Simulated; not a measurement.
# Tl2GaPtC6N6: what a guessed cell relaxes into, part 3 of 3

The task: take a trial cell of Tl2GaPtC6N6 to zero force and stress.

DFT PBE, scalar-relativistic, plane waves, PAW. The steps go on from the part before.

## 5. Final relaxation

The end of the coarse run is made exact in the group found at a tolerance of 0.06 Å and reduced to its primitive cell.

input.yaml

```yaml
crystal:
  lattice:
    - [0.0, 5.5674892443, 5.5674892443]
    - [5.5674892443, 0.0, 5.5674892443]
    - [5.5674892443, 5.5674892443, 0.0]
  atoms:
    - { symbol: Tl, position: [0.25, 0.25, 0.25] }
    - { symbol: Tl, position: [0.75, 0.75, 0.75] }
    - { symbol: Ga, position: [0.0, 0.0, 0.0] }
    - { symbol: Pt, position: [0.5, 0.5, 0.5], spin: 1.19 }
    - { symbol: C, position: [0.8074269545, 0.1925730455, 0.1925730455] }
    - { symbol: C, position: [0.1925730455, 0.8074269545, 0.1925730455] }
    - { symbol: C, position: [0.1925730455, 0.1925730455, 0.8074269545] }
    - { symbol: C, position: [0.1925730455, 0.8074269545, 0.8074269545] }
    - { symbol: C, position: [0.8074269545, 0.1925730455, 0.8074269545] }
    - { symbol: C, position: [0.8074269545, 0.8074269545, 0.1925730455] }
    - { symbol: "N", position: [0.7023381568, 0.2976618432, 0.2976618432] }
    - { symbol: "N", position: [0.2976618432, 0.7023381568, 0.2976618432] }
    - { symbol: "N", position: [0.2976618432, 0.2976618432, 0.7023381568] }
    - { symbol: "N", position: [0.2976618432, 0.7023381568, 0.7023381568] }
    - { symbol: "N", position: [0.7023381568, 0.2976618432, 0.7023381568] }
    - { symbol: "N", position: [0.7023381568, 0.7023381568, 0.2976618432] }
basis:
  ecutwfc: 420
kpoints:
  mp_grid: { grid: [6, 6, 6] }
hamiltonian:
  xc: pbe
scf:
  occupations: { method: gaussian, width: 0.1 }
output:
  forces: true
  stress: true
  eigenvalues: true
  populations: true
magnetization:
  spin_polarized: true
relax:
  adjacent_minimum: "off"
  f_tol: 0.01
  max_steps: 80
  cell: { stress_tol: 0.05 }
```

Run with:

```console
$ dft run input.yaml --threads 1 --pin off --max-ram 2560MiB --backend cpu --events-out ev --progress --plain --runs-dir out
```

The program printed:

```text
Warning: RAYON_NUM_THREADS=1 ignored (pool sized by the plan → 1); use --threads N
Engine: dft, x86_64-unknown-linux-gnu
Pseudopotentials: kind: paw
Pseudopotential: Tl, paw, valence charge 13, recommended cutoff 420 eV (normal), Tl.paw
Pseudopotential: Ga, paw, valence charge 13, recommended cutoff 420 eV (normal), Ga.paw
Pseudopotential: Pt, paw, valence charge 18, recommended cutoff 420 eV (normal), Pt.paw
Pseudopotential: C, paw, valence charge 4, recommended cutoff 420 eV (normal), C.paw
Pseudopotential: N, paw, valence charge 5, recommended cutoff 420 eV (normal), N.paw
Functional definition: PBE
  parameter kappa = 0.804
  parameter beta = 0.06672455060314922
  exchange = pbe_x(kappa = kappa, mu = beta*pi^2/3)
  correlation = pbe_c(beta = beta)
Crystal: 16 atoms, lattice volume = 345.150 Å³
Basis set: ecut = 420 eV, 6735 PW (Γ), exchange–correlation on 108×108×108 points (8 copies of the dense FFT grid, shifted against one another)
Bands: 73, of which v1, the nominal top of the filled ones, is band 56 counted from 1 (55 counted from 0)
Symmetry: 48 space group operations
Space group: Fm-3m (ITA 225), of the structure as read, at distance tolerance 7.0e-5 Å
Magnetic group: BNS 225.116 (UNI 1618), of the structure as read, at distance tolerance 7.0e-5 Å
k-points: 16 of 216
Non-local potential: Tl, projectors of the file, l = 0: 2, l = 1: 2, l = 2: 2, l = 3: 1
Non-local potential: Ga, projectors of the file, l = 0: 2, l = 1: 2, l = 2: 3, l = 3: 1
Non-local potential: Pt, projectors of the file, l = 0: 3, l = 1: 2, l = 2: 2, l = 3: 1
Non-local potential: C, projectors of the file, l = 0: 2, l = 1: 2, l = 2: 1
Non-local potential: N, projectors of the file, l = 0: 2, l = 1: 2, l = 2: 1
PAW form: soft (Blöchl's): semilocal exchange-correlation on the pseudo side does not see the compensation charge
PAW one-centre angular grid: Tl, 590 points (default); XC on 64 Gauss nodes
PAW one-centre angular grid: Ga, 590 points (default); XC on 64 Gauss nodes
PAW one-centre angular grid: Pt, 590 points (default); XC on 64 Gauss nodes
PAW one-centre angular grid: C, 110 points (default); XC on 64 Gauss nodes
PAW one-centre angular grid: N, 110 points (default); XC on 64 Gauss nodes
Starting moments: Σ|m| = 1.19 μB on 1 of 16 sites
Initial wavefunctions: pseudopotential atomic-orbital guess
Functional: x = pbe(κ = 0.804, μ = 0.2195149727645171), c = pbe(β = 0.06672455060314922)
SCF iter   1: F=—  HF=-43001.700340 eV  |F-HF|=—  |Δ(HF+E_count)|=         —  Δρ=5.59e-2 (↑5.03e-2 ↓5.59e-2)  dr2=6.96e1  dr2_m=3.55e-1  M=1.496 μB ∫|m|=1.598 μB  β_m=0.30  ethr=3.10e-3  ⟨swp⟩=6.9  Hψ=9743  notcnv=0
Mixer restart at iter 1: flushing history
preconditioner: auto → Kerker (q_TF=auto, 2.258 Å⁻¹)  [metal: Δε(μ)=0.019 eV  Ē_g=10.248 eV  σ=0.100 eV  W_gap=0.11  n_scr=64 (ndim 8)  ℏωp=18.0 eV  f_vac=0.069  D(μ)=8.39/eV (n_scr^D=58)]
spin=Collinear: Kerker preconditioning applied to the charge; magnetization (m = ρ↑ − ρ↓) channel mixes plain (no charge-response kernel on spin).
SCF iter   2: F=—  HF=-42998.626574 eV  |F-HF|=—  |Δ(HF+E_count)|=    3.07e0  Δρ=3.42e-2 (↑3.00e-2 ↓3.42e-2)  dr2=2.34e1  dr2_m=2.28e-1  M=1.627 μB ∫|m|=1.701 μB  β_m=0.48  ethr=3.10e-3  ⟨swp⟩=2.9  Hψ=4842  notcnv=0  defer=267
SCF iter   3: F=—  HF=-42994.048237 eV  |F-HF|=—  |Δ(HF+E_count)|=    4.58e0  Δρ=1.11e-2 (↑1.11e-2 ↓9.85e-3)  dr2=2.68e0  dr2_m=6.74e-2  M=1.857 μB ∫|m|=1.965 μB  β_m=0.63  ethr=3.10e-3  ⟨swp⟩=3.2  Hψ=4866  notcnv=0  defer=288
SCF iter   4: F=—  HF=-42993.545822 eV  |F-HF|=—  |Δ(HF+E_count)|=   5.02e-1  Δρ=5.00e-3 (↑4.13e-3 ↓5.00e-3)  dr2=3.50e-1  dr2_m=9.55e-3  M=1.759 μB ∫|m|=1.955 μB  β_m=0.70  ethr=2.42e-3  ⟨swp⟩=2.9  Hψ=4456  notcnv=0  defer=272
SCF iter   5: F=—  HF=-42993.560168 eV  |F-HF|=—  |Δ(HF+E_count)|=   1.43e-2  Δρ=3.40e-3 (↑1.58e-3 ↓3.40e-3)  dr2=1.48e-1  dr2_m=8.94e-3  M=1.673 μB ∫|m|=1.888 μB  β_m=0.85  ethr=3.15e-4  ⟨swp⟩=2.8  Hψ=4584  notcnv=0  defer=269
SCF iter   6: F=—  HF=-42993.581755 eV  |F-HF|=—  |Δ(HF+E_count)|=         —  Δρ=1.21e-3 (↑1.14e-3 ↓1.21e-3)  dr2=4.48e-2  dr2_m=3.42e-4  M=1.588 μB ∫|m|=1.795 μB  β_m=0.85  ethr=1.33e-4  ⟨swp⟩=2.0  Hψ=4357  notcnv=0  defer=269
Mixer restart at iter 6: flushing history
SCF iter   7: F=—  HF=-42993.579845 eV  |F-HF|=—  |Δ(HF+E_count)|=   1.91e-3  Δρ=1.58e-3 (↑7.43e-4 ↓1.58e-3)  dr2=2.37e-2  dr2_m=1.81e-3  M=1.672 μB ∫|m|=1.865 μB  β_m=0.81  ethr=4.03e-5  ⟨swp⟩=2.3  Hψ=4314  notcnv=0  defer=269
SCF iter   8: F=—  HF=-42993.584666 eV  |F-HF|=—  |Δ(HF+E_count)|=   4.82e-3  Δρ=6.76e-4 (↑4.64e-4 ↓6.76e-4)  dr2=5.28e-3  dr2_m=3.41e-4  M=1.671 μB ∫|m|=1.865 μB  β_m=0.91  ethr=2.14e-5  ⟨swp⟩=2.7  Hψ=3746  notcnv=0  defer=269
[... 8 lines left out ...]
SCF 1 converged in 16 iterations: F = -42993.587298 eV  dr2 = 5.73e-9
relax step   1: F+E_penalty+E_count = -42993.58729805 eV  Δ(F+E_penalty+E_count) = +0.000e0 eV  max|allowed force component| = 8.970e-3 eV/Å  Δτ_max = 0.0000 Å  P = +0.037 GPa  Ω = 345.150 Å³  (16 SCF iters, dr2 threshold 1.00e-7 eV, accepted)
Initial density: handed on by an earlier stage of this run
Starting moments: Σ|m| = 1.19 μB on 1 of 16 sites; this step starts from the density that it was given
Initial wavefunctions: pseudopotential atomic-orbital guess (no wavefunctions were taken with the density)
iter 1 solved again at ethr=8.90e-8 eV; its pass at ethr=3.10e-3 eV (dr2=9.88e-5 eV) is discarded
SCF iter   1: F=—  HF=-42993.587396 eV  |F-HF|=—  |Δ(HF+E_count)|=         —  Δρ=5.20e-7 (↑4.59e-7 ↓5.20e-7)  dr2=6.30e-9  dr2_m=3.17e-11  M=1.681 μB ∫|m|=1.875 μB  β_m=0.65  ethr=8.90e-8  ⟨swp⟩=3.7  Hψ=15871  notcnv=0
eigensolver tolerance schedule: the retry pair's looser diagonalisation over-reported the residual by 15667.82 of it (diagonalisation noise at 0.82 of the residual, at the tolerance the schedule requests for it); recorded, not acted on — ethr = c·dr2/N_el stays at c = 1.0e-1
preconditioner: auto → none  [metal: Δε(μ)=0.014 eV  Ē_g=11.877 eV  σ=0.100 eV  W_gap=0.08  n_scr=58 (ndim 8)  ℏωp=20.3 eV  f_vac=0.166  D(μ)=9.13/eV (n_scr^D=58)]
SCF iter   2: F=—  HF=-42993.587298 eV  |F-HF|=—  |Δ(HF+E_count)|=   9.81e-5  Δρ=9.01e-7 (↑8.75e-7 ↓9.01e-7)  dr2=1.90e-8  dr2_m=2.93e-11  M=1.681 μB ∫|m|=1.875 μB  β_m=0.30  ethr=5.68e-12  ⟨swp⟩=3.8  Hψ=6181  notcnv=0
SCF iter   3: F=—  HF=-42993.587298 eV  |F-HF|=—  |Δ(HF+E_count)|=   2.43e-9  Δρ=2.31e-7 (↑2.10e-7 ↓2.31e-7)  dr2=1.18e-9  dr2_m=2.25e-11  M=1.681 μB ∫|m|=1.875 μB  β_m=0.35  ethr=5.68e-12  ⟨swp⟩=2.0  Hψ=3991  notcnv=0
SCF iter   4: F=—  HF=-42993.587298 eV  |F-HF|=—  |Δ(HF+E_count)|=  4.37e-10  Δρ=1.34e-7 (↑1.34e-7 ↓1.13e-7)  dr2=2.50e-10  dr2_m=6.72e-12  M=1.681 μB ∫|m|=1.875 μB  β_m=0.42  ethr=1.07e-12  ⟨swp⟩=2.0  Hψ=3108  notcnv=0
SCF iter   5: F=—  HF=-42993.587298 eV  |F-HF|=—  |Δ(HF+E_count)|=  5.09e-10  Δρ=6.47e-8 (↑6.47e-8 ↓5.60e-8)  dr2=5.72e-11  dr2_m=3.79e-12  M=1.681 μB ∫|m|=1.875 μB  β_m=0.50  ethr=1.00e-12  ⟨swp⟩=2.1  Hψ=2982  notcnv=0
SCF iter   6: F=—  HF=-42993.587298 eV  |F-HF|=—  |Δ(HF+E_count)|=  1.16e-10  Δρ=5.79e-8 (↑3.17e-8 ↓5.79e-8)  dr2=2.73e-11  dr2_m=3.70e-12  M=1.681 μB ∫|m|=1.875 μB  β_m=0.67  ethr=1.00e-12  ⟨swp⟩=1.4  Hψ=2349  notcnv=0
SCF iter   7: F=—  HF=-42993.587298 eV  |F-HF|=—  |Δ(HF+E_count)|=         —  Δρ=2.79e-8 (↑2.28e-8 ↓2.79e-8)  dr2=7.20e-12  dr2_m=1.02e-12  M=1.681 μB ∫|m|=1.875 μB  β_m=0.67  ethr=1.00e-12  ⟨swp⟩=1.0  Hψ=2336  notcnv=0
Mixer restart at iter 7: flushing history
SCF iter   8: F=-42993.587298 eV  HF=-42993.587298 eV  |F-HF|=1.46e-11  |Δ(HF+E_count)|=  7.28e-12  Δρ=5.82e-8 (↑3.97e-8 ↓5.82e-8)  dr2=3.46e-11  dr2_m=2.23e-12  M=1.681 μB ∫|m|=1.875 μB  ethr=1.00e-12  ⟨swp⟩=3.1  Hψ=7296  notcnv=0
SCF 2 converged in 8 iterations: F = -42993.587298 eV  dr2 = 3.46e-11
relax step   2: F+E_penalty+E_count = -42993.58729806 eV  Δ(F+E_penalty+E_count) = -3.361e-9 eV  max|allowed force component| = 8.964e-3 eV/Å  Δτ_max = 0.0000 Å  P = +0.037 GPa  Ω = 345.150 Å³  stress off target by 3.69e-2 GPa  SCF on the basis re-selected at this cell (its energy is not comparable with the rows above)  (8 SCF iters)
basis re-selected at this cell: Δ(F+E_penalty+E_count) = -3.361e-9 eV, ΔP = +0.000 GPa vs the last step (what re-selecting the basis moved, of the pressure what is left beyond the Pulay correction that the steps carried, after the strain that the cell walked since its last selection, with what the two solves' SCF thresholds leave and, on support functions, any second-order correction that the steps lacked; it is no measure of the basis error at this ecutwfc). This SCF's stress stands 3.69e-2 GPa from its target on what of the cell is left free (relax.cell.stress_tol is 5.00e-2 GPa) and its largest allowed force component is 8.96e-3 eV/Å (relax.f_tol is 1.00e-2 eV/Å): within both
SCF converged after 8 iterations
Magnetization: 1.6810 μB (56.3405 up, 54.6595 down)
Absolute magnetization: 1.8775 μB (∫|ρ↑−ρ↓|, with the PAW one-centre terms)
Spin contamination: 0.0965 ħ² per cell (⟨S²⟩ above its minimum at these occupations)
Per-site moments (μB) at R_I (Å): [(0.009274079024914882, 1.638623484172089), (0.009274079024914755, 1.6386234841720888), (0.00023915648418971848, 0.8845223966397591), (1.0797558654515023, 0.9293752971487766), (0.0028247753185157436, 0.48269161948521433), (0.0028247753185157735, 0.48269161948521433), (0.002824775318515753, 0.48269161948521433), (0.002824775318515764, 0.482691619485214), (0.0028247753185157744, 0.482691619485214), (0.0028247753185157774, 0.482691619485214), (0.037939191765477595, 0.48269161948521433), (0.03793919176547761, 0.48269161948521433), (0.037939191765477664, 0.48269161948521433), (0.037939191765477526, 0.482691619485214), (0.03793919176547761, 0.482691619485214), (0.037939191765477547, 0.482691619485214)]
Free energy (F): -42993.587298 eV
Harris-Foulkes:  -42993.587298 eV  (|F-HF|=1.46e-11)
Internal energy: -42993.541629 eV  (E = F + TS)
E sigma→0 (E₀):  -42993.564463 eV
Entropy (-TS):   -0.045669 eV (-2.854 meV/atom)
Fermi energy:    4.937379 eV
--- Per-component energies (eV) ---
  E_band       = -1016.030738
  E_kinetic    = 2688.239467
  E_local      = -11850.103636  (includes V_loc(G=0)·N_el)
  E_nonlocal   = 1725.177570
  E_hartree    = 4623.863782
  E_xc         = -1414.589553
  E_vxc        = -1422.427165  (∫ρ·V_xc dr)
  E_paw        = -33133.252160  (= ΣΔE_a)
  E_vpaw       = -1404.645168  (= ΣTr[D̂ρ^β])
  E_aug_tail   = 0.000751  (compensation charges beyond the density's cutoff)
  E_ewald      = -5632.877849
  E_smearing   = -0.045669  (= −TS)
  E_closure    = 0.000000  (closes the sum)
  Σ components = -42993.587298   (vs F -42993.587298, Δ=0.00e0)
--- Forces (eV/Å), atoms counted from 1 ---
  atom   1  Tl     0.00000000     0.00000000    -0.00000000
  atom   2  Tl     0.00000000    -0.00000000     0.00000000
  atom   3  Ga    -0.00000000     0.00000000     0.00000000
  atom   4  Pt     0.00000000    -0.00000000     0.00000000
  atom   5  C     -0.00896376    -0.00000000    -0.00000000
  atom   6  C      0.00000000    -0.00896376    -0.00000000
  atom   7  C     -0.00000000    -0.00000000    -0.00896376
  atom   8  C      0.00896376     0.00000000    -0.00000000
  atom   9  C     -0.00000000     0.00896376     0.00000000
  atom  10  C     -0.00000000    -0.00000000     0.00896376
  atom  11  N      0.00135865     0.00000000    -0.00000000
  atom  12  N     -0.00000000     0.00135865    -0.00000000
  atom  13  N     -0.00000000     0.00000000     0.00135865
  atom  14  N     -0.00135865    -0.00000000     0.00000000
  atom  15  N      0.00000000    -0.00135865    -0.00000000
  atom  16  N      0.00000000    -0.00000000    -0.00135865
  max |Σ_I F_I| component: 1.48e-17 eV/Å
--- Stress (GPa, compression-positive) ---
        0.036891      -0.000000       0.000000
       -0.000000       0.036891      -0.000000
       -0.000000       0.000000       0.036891
  P = ⅓ Tr σ = 0.0369 GPa (0.369 kbar)
--- Band table (eV; the first three rows and the last of 32) ---
  k-point 0 ↑: bands = ["-94.5883", "-48.9265", "-48.9265", "-48.9265", "-14.8954", "-14.7461", "-14.7461", "-14.7461", "-14.7211", "-14.7211", "-11.2876", "-11.2876", "-11.1251", "-11.1251", "-11.1251", "-8.5486", "-8.5486", "-8.5439", "-8.5439", "-8.5439", "-8.5430", "-8.5430", "-8.5430", "-8.5428", "-8.5428", "-6.5883", "-4.3325", "-4.1398", "-4.1398", "-3.9971", "-3.9971", "-3.9971", "-2.3762", "-2.2771", "-1.7842", "-1.7842", "-1.7842", "-1.5834", "-1.5834", "-1.5834", "-0.8030", "-0.8030", "-0.8030", "-0.7777", "-0.7777", "-0.7777", "-0.4065", "-0.4065", "-0.4065", "0.1657", "0.1657", "1.3881", "1.3881", "1.3881", "4.0532", "4.0532", "5.5660", "5.5660", "5.5660", "6.0941", "6.0941", "6.0941", "6.4897", "6.4897", "6.4897", "6.9447", "6.9879", "6.9879", "6.9879", "7.7713", "7.7713", "7.7713", "9.0456"]
  k-point 1 ↑: bands = ["-94.5883", "-48.9265", "-48.9265", "-48.9265", "-14.8869", "-14.7552", "-14.7446", "-14.7446", "-14.7226", "-14.7226", "-11.2876", "-11.2876", "-11.1251", "-11.1251", "-11.1251", "-8.5483", "-8.5483", "-8.5442", "-8.5441", "-8.5441", "-8.5433", "-8.5433", "-8.5433", "-8.5433", "-8.5433", "-6.5466", "-4.6644", "-4.2830", "-4.2830", "-3.7905", "-3.7905", "-3.6418", "-2.4064", "-2.3768", "-1.8372", "-1.8372", "-1.7921", "-1.6458", "-1.6458", "-1.4596", "-0.8687", "-0.8687", "-0.8271", "-0.7746", "-0.7746", "-0.7544", "-0.4336", "-0.4058", "-0.4058", "0.2823", "0.2823", "1.4360", "1.4360", "1.4421", "4.0156", "4.0156", "5.5002", "5.5526", "5.5526", "5.6977", "5.9847", "5.9847", "6.3875", "6.4735", "6.4735", "7.0709", "7.0823", "7.0823", "7.2818", "7.7842", "7.7842", "7.8354", "8.8985"]
  k-point 2 ↑: bands = ["-94.5883", "-48.9265", "-48.9265", "-48.9265", "-14.8646", "-14.7786", "-14.7404", "-14.7404", "-14.7269", "-14.7269", "-11.2876", "-11.2876", "-11.1251", "-11.1251", "-11.1251", "-8.5475", "-8.5475", "-8.5448", "-8.5448", "-8.5447", "-8.5441", "-8.5441", "-8.5439", "-8.5437", "-8.5437", "-6.4493", "-5.0221", "-4.4042", "-4.4042", "-3.5097", "-3.5097", "-3.2046", "-2.6204", "-2.3696", "-2.1221", "-2.1221", "-1.8920", "-1.5520", "-1.5520", "-1.2222", "-1.0591", "-1.0591", "-0.8718", "-0.7268", "-0.7268", "-0.6904", "-0.5052", "-0.4342", "-0.4342", "0.4980", "0.4980", "1.5275", "1.5275", "1.5464", "3.9382", "3.9382", "5.1842", "5.3964", "5.5393", "5.5393", "5.7909", "5.7909", "6.2054", "6.4169", "6.4169", "7.1843", "7.3046", "7.3046", "7.7075", "7.8235", "7.8235", "7.9940", "8.5709"]
  k-point 15 ↓: bands = ["-93.8808", "-48.0603", "-48.0603", "-48.0603", "-14.7679", "-14.7176", "-14.6793", "-14.6787", "-14.6654", "-14.6531", "-11.2861", "-11.2852", "-11.1254", "-11.1253", "-11.1253", "-8.5468", "-8.5456", "-8.5434", "-8.5432", "-8.5430", "-8.5428", "-8.5424", "-8.5423", "-8.5416", "-8.5415", "-6.3937", "-4.8588", "-4.0022", "-3.8434", "-3.8229", "-3.5471", "-2.9697", "-2.7433", "-2.6854", "-2.0564", "-1.7276", "-1.5801", "-1.2555", "-1.2434", "-1.2355", "-0.9292", "-0.9207", "-0.8341", "-0.8203", "-0.6467", "-0.5169", "-0.5084", "-0.2994", "-0.2247", "0.2702", "0.4795", "1.9040", "2.0296", "2.0764", "4.7717", "4.9733", "5.0815", "5.1826", "5.3816", "5.6092", "5.7075", "5.8706", "6.4019", "6.5365", "6.8692", "7.1283", "7.2490", "7.2955", "7.4422", "7.6935", "7.8980", "8.0714", "8.6559"]
--- Relaxed structure (1 steps of the walk, 1 accepted, 1 SCFs on fresh bases) ---
  F+E_penalty+E_count = -42993.58729806 eV   max|allowed force component| = 8.964e-3 eV/Å   (the final SCF, on the basis selected at the relaxed cell)
  cell:  # Å, volume = 345.1502 Å³
    - [0.0, 5.5674892443, 5.5674892443]
    - [5.5674892443, 0.0, 5.5674892443]
    - [5.5674892443, 5.5674892443, 0.0]
  atoms:
    - { symbol: Tl, position: [0.25, 0.25, 0.25] }
    - { symbol: Tl, position: [0.75, 0.75, 0.75] }
    - { symbol: Ga, position: [0.0, 0.0, 0.0] }
    - { symbol: Pt, position: [0.5, 0.5, 0.5] }
    - { symbol: C, position: [0.8074269545, 0.19257304549999998, 0.19257304549999998] }
    - { symbol: C, position: [0.19257304549999998, 0.8074269545, 0.19257304549999998] }
    - { symbol: C, position: [0.19257304549999998, 0.19257304549999998, 0.8074269545] }
    - { symbol: C, position: [0.1925730455000001, 0.8074269544999999, 0.8074269544999999] }
    - { symbol: C, position: [0.8074269544999999, 0.1925730455000001, 0.8074269544999999] }
    - { symbol: C, position: [0.8074269544999999, 0.8074269544999999, 0.1925730455000001] }
    - { symbol: N, position: [0.7023381568, 0.2976618432, 0.2976618432] }
    - { symbol: N, position: [0.2976618432, 0.7023381568, 0.2976618432] }
    - { symbol: N, position: [0.2976618432, 0.2976618432, 0.7023381568] }
    - { symbol: N, position: [0.2976618432, 0.7023381568, 0.7023381568] }
    - { symbol: N, position: [0.7023381568, 0.2976618432, 0.7023381568] }
    - { symbol: N, position: [0.7023381568, 0.7023381568, 0.2976618432] }
--- Löwdin populations: 16 sites ---
  site symbol       q [e]    m [muB]
     0     Tl     12.4654     0.0195
     1     Tl     12.4654     0.0195
     2     Ga     12.6913     0.0090
     3     Pt     17.0758     1.1247
     4      C      4.0494    -0.0147
     5      C      4.0494    -0.0147
     6      C      4.0494    -0.0147
     7      C      4.0494    -0.0147
     8      C      4.0494    -0.0147
     9      C      4.0494    -0.0147
    10      N      5.2279     0.0926
    11      N      5.2279     0.0926
    12      N      5.2279     0.0926
    13      N      5.2279     0.0926
    14      N      5.2279     0.0926
    15      N      5.2279     0.0926
  spilling = 0.005752 (of n_electrons = 111.000000)
```

Wall time 4.8 min (1 thread of Intel Xeon at 2.50GHz (Skylake/Cascade Lake), shared host); peak memory 1.1 GiB.

The steps of the relaxation:

| step | E - E(step 1) (eV/cell) | largest force component (eV/Å) | pressure (GPa) | volume (Å³) |
| --- | --- | --- | --- | --- |
| 1 | 0.0000 | 0.0090 | 0.04 | 345.15 |
| 2 | 0.0000 | 0.0090 | 0.04 | 345.15 |

Step 1 is the start. Step 2 repeats the geometry before it on a plane-wave basis chosen anew for that cell, so its energy need not be comparable with the rows above.

|  | before | after | change |
| --- | --- | --- | --- |
| a (Å) | 7.874 | 7.874 | 0.0 % |
| b (Å) | 7.874 | 7.874 | 0.0 % |
| c (Å) | 7.874 | 7.874 | 0.0 % |
| volume (Å³/atom) | 21.57 | 21.57 | 0.0 % |
| shortest distance (Å) | 1.170 | 1.170 | 0.0 % |
| space group (0.01 Å) | Fm-3m | Fm-3m | same |

The run keeps the 48 symmetry operations of the start, so it could not have lowered the symmetry.

Per atom:

```tsv
atom	moment in the atom's sphere (μB)	Löwdin electrons
Tl1	0.01	12.47
Tl2	0.01	12.47
Ga3	0.00	12.69
Pt4	1.08	17.08
C5	0.00	4.05
C6	0.00	4.05
C7	0.00	4.05
C8	0.00	4.05
C9	0.00	4.05
C10	0.00	4.05
N11	0.04	5.23
N12	0.04	5.23
N13	0.04	5.23
N14	0.04	5.23
N15	0.04	5.23
N16	0.04	5.23
```

The Löwdin counts miss 0.64 of the 111 electrons, which the atomic orbitals do not span, so they are no charges.

## 6. Summary of results

This closing draws on all 3 parts. Changes of volume or cell count from the first structure of part 1.

| quantity | value |
| --- | --- |
| symmetry at the end (tolerance 0.05 Å) | space group Fm-3m (No. 225) |
| conventional cell | a = 11.135 Å, b = 11.135 Å, c = 11.135 Å, α = 90.00°, β = 90.00°, γ = 90.00° |
| volume | 21.57 Å³/atom |
| energy over the elements (uncorrected; H, N, O, F and Cl as molecules) | +0.66 eV/atom |
| gap on the mesh | none (metal) |
| total moment | 1.68 μB/cell |

What this shows: The space group Fm-3m (No. 225) is kept, and the volume per atom grows by 32.1 % from the first guess. The formation energy is positive, so the separate elements lie lower. No finished test with a distortion of lower symmetry is shown, so the end may be a saddle point. The runs treat Pt, Tl without spin-orbit coupling. Other magnetic orders were not searched.
